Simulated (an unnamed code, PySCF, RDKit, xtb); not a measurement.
# Isomers of TiH2Se2F2, a sample narrowed down

Which of a sample of isomers of TiH2Se2F2 is the most stable in the gas at 298.15 K, and what are its properties? The sample is small against all isomers, and the most stable one of this formula need not be in it. One structure proposed beforehand is put among the starts (marked given), to see whether the search confirms or beats it.

Plan: many cheap relaxations first (GFN2-xTB), then density-functional screening, relaxation at PBE0-D4/def2-SVP, vibrations (at GFN2-xTB) and a final energy. The numbers are computed, not measured.

4 further runs of the same task are left out: 4 set aside as unsound or not needed.

## Step 1: Possible bonding patterns

Isomers were drawn by moving bonds and hydrogen atoms under normal valences; this is a sample, not all of them. O–O, O–halogen and N–halogen bonds and N–N–N chains are not drawn. That gives 1 candidate.

| label | SMILES | spin |
| --- | --- | --- |
| c695 | [F][Ti]([F])([SeH])[SeH] | singlet |

Candidates are built by distance geometry, with a force field where one applies, in up to four conformers (letters a to d). 6 more come from a given structure, shaken or with two atoms exchanged.

## Step 2: Search with GFN2-xTB

All 8 starts are relaxed the same way. One of them, c825 (given structure shaken), in full:

The input, start.xyz:

```xyz
7
c825
F      0.285602    -2.711068     0.311766
F      1.861524    -0.783242     1.567592
Se    -1.849102    -0.072506     1.037631
Se     1.135160     0.531248    -1.722714
Ti    -0.050524    -0.861725     1.274884
H     -1.722863     0.609010     0.073963
H      0.600567     0.971396    -1.118109
```

Launch:

```bash
$ xtb start.xyz --gfn 2 --opt
```

Standard output, cut to the lines that bear on the results:

```text
* xtb version 6.7.1
[...]
          :  # basis functions                  40          :
[...]
          :  # electrons                        32          :
[...]
          :  Hamiltonian                  GFN2-xTB          :
[...]
          :  net charge                          0          :
          :  unpaired electrons                  0          :
[...]
   *** convergence criteria satisfied after 27 iterations ***
[...]
   *** GEOMETRY OPTIMIZATION CONVERGED AFTER 37 ITERATIONS ***
[...]
   *** convergence criteria satisfied after 3 iterations ***
[...]
         ::                     SUMMARY                     ::
         :::::::::::::::::::::::::::::::::::::::::::::::::::::
         :: total energy             -18.699034388657 Eh    ::
         :: gradient norm              0.000528036916 Eh/a0 ::
         :: HOMO-LUMO gap              1.782666376276 eV    ::
         ::.................................................::
         :: SCC energy               -18.754874076870 Eh    ::
         :: -> isotropic ES            0.067336551359 Eh    ::
         :: -> anisotropic ES         -0.012392434955 Eh    ::
         :: -> anisotropic XC         -0.005376961775 Eh    ::
         :: -> dispersion             -0.005117976188 Eh    ::
         :: repulsion energy           0.055839688213 Eh    ::
         :: add. restraining           0.000000000000 Eh    ::
         :: total charge              -0.000000000000 e     ::
         :::::::::::::::::::::::::::::::::::::::::::::::::::::
[...]
        16        2.0000           -0.4117422             -11.2041 (HOMO)
        17                         -0.3462304              -9.4214 (LUMO)
[...]
     #   Z          covCN         q      C6AA      α(0)
     1   9          0.664    -0.413    13.711     4.371
     2   9          0.664    -0.413    13.712     4.371
     3  34          1.759    -0.283   245.284    27.292
     4  34          1.759    -0.283   245.308    27.293
     5  22          2.993     1.002   103.185    24.805
     6   1          0.924     0.195     1.124     1.658
     7   1          0.924     0.195     1.123     1.657
[...]
     #   Z sym  total        # sym  WBO       # sym  WBO       # sym  WBO
 ---------------------------------------------------------------------------
     1   9      1.045 --     5      0.972
     2   9      1.045 --     5      0.972
     3  34      2.232 --     5      1.242     6      0.913
     4  34      2.232 --     5      1.242     7      0.913
     5  22      4.517 --     3      1.242     4      1.242     1      0.972
                             2      0.972
     6   1      0.962 --     3      0.913
     7   1      0.962 --     4      0.913
 ---------------------------------------------------------------------------
[...]
molecular dipole:
                 x           y           z       tot (Debye)
 q only:       -0.412       0.661      -0.422
   full:        0.514      -0.808       0.521       2.770
molecular quadrupole (traceless):
[...]
          | TOTAL ENERGY              -18.699034388657 Eh   |
          | GRADIENT NORM               0.000528036916 Eh/α |
          | HOMO-LUMO GAP               1.782666376276 eV   |
           -------------------------------------------------
[...]
```

## Step 3: Distinct minima at GFN2-xTB

8 of the 8 relaxations converged; the search merged 5 into others by its test of bonds and energy. 3 distinct structures remain:

| label | start | SMILES after | spin | energy (kcal/mol) |
| --- | --- | --- | --- | --- |
| c695b | drawn | [F][Ti]([F])([SeH])[SeH] | singlet | 0.0 |
| c556 | altered | [F][Ti]([F])([SeH])[SeH] | singlet | 0.3 |
| c905 | altered | [F][Ti]([F])([SeH])[SeH] | triplet | 54.0 |

GFN2-xTB has no spin polarisation, so it can't rank spin states and is rough for open shells.

## Step 4: Second filter: single points

A choice of the minima (the low ones first, few conformers of a pattern, up to a cap) and the lowest that fell apart get a single point at r2SCAN-D4/def2-SVP on the tight-binding geometry, and one at HF/STO-3G for comparison. The first, c695b:

The input, input.yaml:

```yaml
crystal:
  periodic: [false, false, false]
  atoms:
    - {symbol: F, position_ang: [-1.260732, -2.410016, 0.952230]}
    - {symbol: F, position_ang: [-3.682927, -0.618003, 0.122803]}
    - {symbol: Se, position_ang: [-0.950936, -0.431379, -1.620311]}
    - {symbol: Se, position_ang: [-1.292319, 0.688468, 1.915545]}
    - {symbol: Ti, position_ang: [-2.065901, -1.019582, 0.420248]}
    - {symbol: H, position_ang: [0.394987, -0.775674, -1.201590]}
    - {symbol: H, position_ang: [-1.999005, 1.800030, 1.306675]}
basis:
  gaussian:
    orbitals: def2-SVP
hamiltonian:
  xc: {name: r2SCAN}
  dispersion: d4
scf:
  lower_state_search: "off"
output:
  orbitals: {seedname: orbitals}
```

Launch:

```bash
$ dft run input.yaml --threads 2 --pin off --max-ram 6090MiB --events-out events.jsonl --progress --plain --runs-dir runs
```

Standard output, cut to the lines that bear on the results:

```text
Warning: RAYON_NUM_THREADS=2 ignored (pool sized by the plan → 2); use --threads N
Functional definition: r2SCAN
  name "r2SCAN"
[...]
1484 factors; their error is unknown
[...]
mean field -159260.74435525 eV, -5852.7244042456 hartree, gradient 6.8e-6 eV, S^2 0.000000; 0 other end points of the search recorded, 0 dependent functions left out
reference -159260.74439249 eV, -5852.7244056144 hartree; 55, 55 occupied and 78, 78 virtual orbitals, 1484 factors
Total energy: -159260.79457637 eV, -5852.7262498379 hartree
Checks for a lower state left out: stability, starts, cluster_reference, orbital_swaps, neighbouring_geometries, increment
```

Wall time 4.2 s (2 threads of Arm Neoverse V1, shared host); peak memory 0.2 GiB.

Relative energies in kcal/mol, each column from its lowest structure that stays in one piece:

| label | SMILES | spin | GFN2-xTB | HF/STO-3G | r2SCAN-D4/def2-SVP |
| --- | --- | --- | --- | --- | --- |
| c695b | [F][Ti]([F])([SeH])[SeH] | singlet | 0.0 | 0.1 | 0.0 |
| c556 | [F][Ti]([F])([SeH])[SeH] | singlet | 0.3 | 0.0 | 0.0 |
| c905 | [F][Ti]([F])([SeH])[SeH] | triplet | 54.0 | 98.9 | 43.0 |

## Step 5: Relaxing the best candidates

3 candidates are relaxed at PBE0-D4/def2-SVP (chosen among the lowest in one piece, with other spins of them). The first, c695b:

input.yaml: that of step 4 with these lines changed.

```diff
@@ -1 +1,3 @@
+basis:
+  gaussian: {orbitals: def2-SVP}
 crystal:
@@ -10,11 +12,5 @@
     - {symbol: H, position_ang: [-1.999005, 1.800030, 1.306675]}
-basis:
-  gaussian:
-    orbitals: def2-SVP
-hamiltonian:
-  xc: {name: r2SCAN}
-  dispersion: d4
-scf:
-  lower_state_search: "off"
-output:
-  orbitals: {seedname: orbitals}
+total_charge: 0
+hamiltonian: {xc: {name: PBE0}, dispersion: d4}
+scf: {lower_state_search: "off"}
+relax: {f_tol: 0.006}
```

Launch:

```bash
$ dft run input.yaml --threads 2 --pin off --max-ram 6090MiB --events-out events.jsonl --progress --plain --runs-dir runs
```

Standard output, cut to the lines that bear on the results:

```text
Warning: RAYON_NUM_THREADS=2 ignored (pool sized by the plan → 2); use --threads N
[...]
Functional definition: PBE0
  name "PBE0"
[...]
1435 factors; integrals over basis functions are off by at most 2.5e-4 eV
[...]
mean field -159237.21795281 eV, -5851.8598249027 hartree, gradient 1.2e-6 eV, S^2 0.000000; 0 other end points of the search recorded, 0 dependent functions left out
[...]
reference -159237.21802122 eV, -5851.8598274170 hartree; 55, 55 occupied and 78, 78 virtual orbitals, 1435 factors
relax step   1: F+E_penalty+E_count = -159237.41297620 eV  Δ(F+E_penalty+E_count) = +0.000e0 eV  max|allowed force component| = 1.793e0 eV/Å  Δτ_max = 0.0000 Å  (19 SCF iters, accepted)
[...]
relax step   4: F+E_penalty+E_count = -159237.65844882 eV  Δ(F+E_penalty+E_count) = -2.209e-2 eV  max|allowed force component| = 3.308e-1 eV/Å  Δτ_max = 0.0579 Å  (24 SCF iters, accepted)
[...]
relax step  13: F+E_penalty+E_count = -159237.69134250 eV  Δ(F+E_penalty+E_count) = -2.945e-6 eV  max|allowed force component| = 1.284e-3 eV/Å  Δτ_max = 0.0015 Å  (16 SCF iters, accepted)
Total energy: -159237.69141199 eV, -5851.8772242066 hartree
Atom 0 at    -1.415460    -2.424682     1.000292 Å, force    -0.000748    -0.000135    -0.000675 eV/Å
Atom 1 at    -3.672301    -0.777140     0.116891 Å, force     0.000742    -0.000839     0.000420 eV/Å
Atom 2 at    -0.967655    -0.401671    -1.731553 Å, force     0.001284    -0.000524     0.000290 eV/Å
Atom 3 at    -1.231272     0.708252     2.011482 Å, force    -0.000746     0.000498    -0.000986 eV/Å
Atom 4 at    -1.975499    -0.910742     0.393734 Å, force    -0.000264     0.001258     0.000966 eV/Å
Atom 5 at     0.348511    -0.708302    -1.139337 Å, force    -0.000747     0.000271    -0.000659 eV/Å
Atom 6 at    -1.943157     1.748129     1.244091 Å, force     0.000479    -0.000529     0.000643 eV/Å
Dipole moment:     0.117289     0.142243    -0.034173 e Å
Checks for a lower state left out: stability, starts, cluster_reference, orbital_swaps, neighbouring_geometries, increment
```

Wall time 64 s (2 threads of Arm Neoverse V1, shared host); peak memory 0.36 GiB.

Energy change by step (eV): 0.0000, -0.1764, -0.2234, -0.2455, -0.2666, -0.2744, -0.2757, -0.2769, -0.2776, -0.2783, -0.2783, -0.2784, -0.2784.

After the run. Bond lengths: F1–Ti5 1.724 Å, F2–Ti5 1.724 Å, Se3–Ti5 2.407 Å, Se4–Ti5 2.407 Å, Se3–H6 1.475 Å, Se4–H7 1.475 Å. Angles: F1–Ti5–F2 116.4°, F1–Ti5–Se3 111.1°, F1–Ti5–Se4 104.7°, F2–Ti5–Se3 104.7°, F2–Ti5–Se4 111.1°, Se3–Ti5–Se4 108.8°, Ti5–Se3–H6 88.6°, Ti5–Se4–H7 88.6°.

## Step 6: The relaxed candidates

| label | spin | r2SCAN-D4/def2-SVP (kcal/mol) | PBE0-D4/def2-SVP, relaxed (kcal/mol) | time |
| --- | --- | --- | --- | --- |
| c556 | singlet | 0.0 | 0.0 | 2.1 min |
| c695b | singlet | 0.0 | 0.1 | 64 s |
| c905 | triplet | 43.0 | 27.0 | 4.9 min |

c556: Bond lengths: F1–Ti5 1.727 Å, F2–Ti5 1.730 Å, Se3–Ti5 2.404 Å, Se4–Ti5 2.391 Å, Se3–H6 1.479 Å, Se4–H7 1.477 Å. Angles: F1–Ti5–F2 112.2°, F1–Ti5–Se3 110.8°, F1–Ti5–Se4 110.1°, F2–Ti5–Se3 109.5°, F2–Ti5–Se4 112.2°, Se3–Ti5–Se4 101.6°, Ti5–Se3–H6 89.0°, Ti5–Se4–H7 86.9°.

c695b: Bond lengths: F1–Ti5 1.724 Å, F2–Ti5 1.724 Å, Se3–Ti5 2.407 Å, Se4–Ti5 2.407 Å, Se3–H6 1.475 Å, Se4–H7 1.475 Å. Angles: F1–Ti5–F2 116.4°, F1–Ti5–Se3 111.1°, F1–Ti5–Se4 104.7°, F2–Ti5–Se3 104.7°, F2–Ti5–Se4 111.1°, Se3–Ti5–Se4 108.8°, Ti5–Se3–H6 88.6°, Ti5–Se4–H7 88.6°.

c905: Bond lengths: F1–Ti5 1.756 Å, F2–Ti5 1.759 Å, Se3–Ti5 2.604 Å, Se4–Ti5 2.605 Å, Se3–H6 1.474 Å, Se4–H7 1.474 Å. Angles: F1–Ti5–F2 129.2°, F1–Ti5–Se3 110.4°, F1–Ti5–Se4 110.4°, F2–Ti5–Se3 110.3°, F2–Ti5–Se4 110.3°, Se3–Ti5–Se4 71.8°, Ti5–Se3–H6 89.6°, Ti5–Se4–H7 89.6°.

## Step 7: Vibrations and thermal terms

The lowest few go on as finalists. In this search the thermal terms come from GFN2-xTB at its own nearest minimum. The first, c695b:

The input, start.xyz:

```xyz
7
c695b
F     -1.415460    -2.424682     1.000292
F     -3.672301    -0.777140     0.116891
Se    -0.967655    -0.401671    -1.731553
Se    -1.231272     0.708252     2.011482
Ti    -1.975499    -0.910742     0.393734
H      0.348511    -0.708302    -1.139337
H     -1.943157     1.748129     1.244091
```

Launch:

```bash
$ xtb start.xyz --gfn 2 --ohess tight
```

Standard output, cut to the lines that bear on the results:

```text
* xtb version 6.7.1
[...]
          :  # basis functions                  40          :
[...]
          :  # electrons                        32          :
[...]
          :  Hamiltonian                  GFN2-xTB          :
[...]
          :  net charge                          0          :
          :  unpaired electrons                  0          :
[...]
   *** convergence criteria satisfied after 11 iterations ***
[...]
   *** GEOMETRY OPTIMIZATION CONVERGED AFTER 15 ITERATIONS ***
[...]
   *** convergence criteria satisfied after 3 iterations ***
[...]
         ::                     SUMMARY                     ::
         :::::::::::::::::::::::::::::::::::::::::::::::::::::
         :: total energy             -18.699031809158 Eh    ::
         :: gradient norm              0.000106672959 Eh/a0 ::
         :: HOMO-LUMO gap              1.786629755483 eV    ::
         ::.................................................::
         :: SCC energy               -18.754834700495 Eh    ::
         :: -> isotropic ES            0.067418540533 Eh    ::
         :: -> anisotropic ES         -0.012460633288 Eh    ::
         :: -> anisotropic XC         -0.005386989029 Eh    ::
         :: -> dispersion             -0.005118995754 Eh    ::
         :: repulsion energy           0.055802891337 Eh    ::
         :: add. restraining           0.000000000000 Eh    ::
         :: total charge              -0.000000000000 e     ::
         :::::::::::::::::::::::::::::::::::::::::::::::::::::
[...]
        16        2.0000           -0.4120829             -11.2133 (HOMO)
        17                         -0.3464255              -9.4267 (LUMO)
[...]
     #   Z          covCN         q      C6AA      α(0)
     1   9          0.664    -0.413    13.706     4.370
     2   9          0.664    -0.413    13.706     4.370
     3  34          1.759    -0.284   245.327    27.295
     4  34          1.759    -0.284   245.325    27.294
     5  22          2.993     1.002   103.181    24.805
     6   1          0.924     0.195     1.122     1.656
     7   1          0.924     0.195     1.122     1.656
[...]
          | TOTAL ENERGY              -18.699031809158 Eh   |
          | TOTAL ENTHALPY            -18.671655305151 Eh   |
          | TOTAL FREE ENERGY         -18.718229650123 Eh   |
          | GRADIENT NORM               0.000106646709 Eh/α |
[...]
```

## Step 8: Thermal terms of the finalists

As xtb prints them, at 298.15 K, with its own treatment of low modes:

| label | SMILES | spin | lowest mode (cm⁻¹) | zero-point (kcal/mol) | G − E (kcal/mol) |
| --- | --- | --- | --- | --- | --- |
| c556 | [F][Ti]([F])([SeH])[SeH] | singlet | 64 | 10.6 | -12.7 |
| c695b | [F][Ti]([F])([SeH])[SeH] | singlet | 80 | 10.7 | -12.0 |
| c905 | [F][Ti]([F])([SeH])[SeH] | triplet | 77 | 10.2 | -13.4 |

## Step 9: Energies at the top level

Single points at CCSD(T)/def2-SVP + MP2/def2-TZVPP - MP2/def2-SVP on the refined geometries decide the order.

c556, CCSD(T)/def2-SVP:

The input, input.yaml:

```yaml
crystal:
  periodic: [false, false, false]
  atoms:
    - {symbol: F, position_ang: [0.593681, -1.917437, 0.873765]}
    - {symbol: F, position_ang: [-0.753518, -0.895538, -1.443864]}
    - {symbol: Se, position_ang: [-1.111190, 1.011421, 1.344573]}
    - {symbol: Se, position_ang: [2.098485, 0.791980, -0.516240]}
    - {symbol: Ti, position_ang: [0.153219, -0.508387, -0.022627]}
    - {symbol: H, position_ang: [-2.234456, 0.049160, 1.328499]}
    - {symbol: H, position_ang: [1.314979, 1.400800, -1.609906]}
basis:
  gaussian:
    orbitals: def2-SVP
correlation:
  method: ccsd_t
  frozen_orbitals: {Ti: 5, H: 0, Se: 9, F: 1}
```

Launch:

```bash
$ dft run input.yaml --threads 2 --pin off --max-ram 6090MiB --events-out events.jsonl --progress --plain --runs-dir runs
```

Standard output, cut to the lines that bear on the results:

```text
Warning: RAYON_NUM_THREADS=2 ignored (pool sized by the plan → 2); use --threads N
Functional definition: HF
  name "HF"
[...]
1320 factors; integrals over basis functions are off by at most 1.1e-3 eV
[...]
mean field -159117.23922048 eV, -5847.4506878142 hartree, gradient 1.8e-6 eV, S^2 0.000000; 0 other end points of the search recorded, 0 dependent functions left out
25 core orbitals not correlated: weight in the atoms' cores, before any rotation towards them, 1.000 or more for the frozen orbitals, at most 0.000 for the correlated occupied ones
reference -159117.23922048 eV, -5847.4506878142 hartree; 30, 30 occupied and 78, 78 virtual orbitals, 1320 factors
second order -32.01978102 eV of doubles, -0.00000000 eV of singles
cycle   1  -30.32089068 eV  change     1.7e0 eV  update   2.8e-1
[...]
cycle  14  -31.84907543 eV  change    7.5e-5 eV  update   2.6e-5
perturbative correction -1.34279124 eV, -0.0493466677 hartree
Total energy: -159150.43108715 eV, -5848.6704664160 hartree
```

It took 60 s on 2 threads of Arm Neoverse V1, shared host; peak memory 0.9 GiB.

## Step 10: c556 at MP2/def2-TZVPP

The input, input.yaml:

```yaml
crystal:
  periodic: [false, false, false]
  atoms:
    - symbol: F
      position_ang: [0.593681, -1.917437, 0.873765]
    - symbol: F
      position_ang: [-0.753518, -0.895538, -1.443864]
    - symbol: Se
      position_ang: [-1.111190, 1.011421, 1.344573]
    - symbol: Se
      position_ang: [2.098485, 0.791980, -0.516240]
    - symbol: Ti
      position_ang: [0.153219, -0.508387, -0.022627]
    - symbol: H
      position_ang: [-2.234456, 0.049160, 1.328499]
    - symbol: H
      position_ang: [1.314979, 1.400800, -1.609906]
basis:
  gaussian:
    orbitals: def2-TZVPP
correlation:
  method: mp2
  frozen_orbitals: {Ti: 5, H: 0, Se: 9, F: 1}
```

Launch:

```bash
$ dft run input.yaml --threads 2 --pin off --max-ram 6090MiB --events-out events.jsonl --progress --plain --runs-dir runs
```

Standard output:

```text
Warning: RAYON_NUM_THREADS=2 ignored (pool sized by the plan → 2); use --threads N
[... 2 set-up lines as earlier in the session ...]
  exchange = exact_x
  correlation = 0
1666 factors; integrals over basis functions are off by at most 9.6e-4 eV
mean field evaluation 1: about -159136.6764 eV, gradient 5.8e1 eV
mean field evaluation 2: about -159136.9071 eV, gradient 5.9e1 eV
mean field evaluation 4: about -159143.6816 eV, gradient 8.1e0 eV
mean field evaluation 8: about -159143.8913 eV, gradient 1.1e0 eV
mean field evaluation 16: about -159143.9046 eV, gradient 1.6e-6 eV
mean field -159143.90464365 eV, -5848.4306240412 hartree, gradient 2.2e-6 eV, S^2 0.000000; 0 other end points of the search recorded, 0 dependent functions left out
25 core orbitals not correlated: weight in the atoms' cores, before any rotation towards them, 1.000 or more for the frozen orbitals, at most 0.000 for the correlated occupied ones
reference -159143.90464365 eV, -5848.4306240412 hartree; 30, 30 occupied and 195, 195 virtual orbitals, 1666 factors
second order -40.67977418 eV of doubles, -0.00000000 eV of singles
Total energy: -159184.58441783 eV, -5849.9255781686 hartree
```

It took 14 s on 2 threads of Arm Neoverse V1, shared host; peak memory 0.8 GiB.

## Step 11: c695b at CCSD(T)/def2-SVP

The input, input.yaml:

```yaml
basis:
  gaussian:
    orbitals: def2-SVP
crystal:
  periodic: [false, false, false]
  atoms:
    - {symbol: F, position_ang: [-1.415460, -2.424682, 1.000292]}
    - {symbol: F, position_ang: [-3.672301, -0.777140, 0.116891]}
    - {symbol: Se, position_ang: [-0.967655, -0.401671, -1.731553]}
    - {symbol: Se, position_ang: [-1.231272, 0.708252, 2.011482]}
    - {symbol: Ti, position_ang: [-1.975499, -0.910742, 0.393734]}
    - {symbol: H, position_ang: [0.348511, -0.708302, -1.139337]}
    - {symbol: H, position_ang: [-1.943157, 1.748129, 1.244091]}
correlation:
  method: ccsd_t
  frozen_orbitals: {Ti: 5, H: 0, Se: 9, F: 1}
```

Launch:

```bash
$ dft run input.yaml --threads 2 --pin off --max-ram 6090MiB --events-out events.jsonl --progress --plain --runs-dir runs
```

Standard output, cut to the lines that bear on the results:

```text
Warning: RAYON_NUM_THREADS=2 ignored (pool sized by the plan → 2); use --threads N
[... 2 set-up lines as earlier in the session ...]
[...]
1320 factors; integrals over basis functions are off by at most 1.2e-3 eV
[...]
mean field -159117.25026022 eV, -5847.4510935173 hartree, gradient 1.2e-6 eV, S^2 0.000000; 0 other end points of the search recorded, 0 dependent functions left out
25 core orbitals not correlated: weight in the atoms' cores, before any rotation towards them, 1.000 or more for the frozen orbitals, at most 0.000 for the correlated occupied ones
reference -159117.25026022 eV, -5847.4510935173 hartree; 30, 30 occupied and 78, 78 virtual orbitals, 1320 factors
second order -32.01537867 eV of doubles, -0.00000000 eV of singles
cycle   1  -30.31303586 eV  change     1.7e0 eV  update   2.8e-1
[...]
cycle  14  -31.84059431 eV  change    4.9e-5 eV  update   1.5e-5
perturbative correction -1.33860597 eV, -0.0491928622 hartree
Total energy: -159150.42946051 eV, -5848.6704066380 hartree
```

Run time: 59 s. Hardware: 2 threads of Arm Neoverse V1, shared host; peak memory 0.9 GiB.

(Continued in part 2 of 2.)
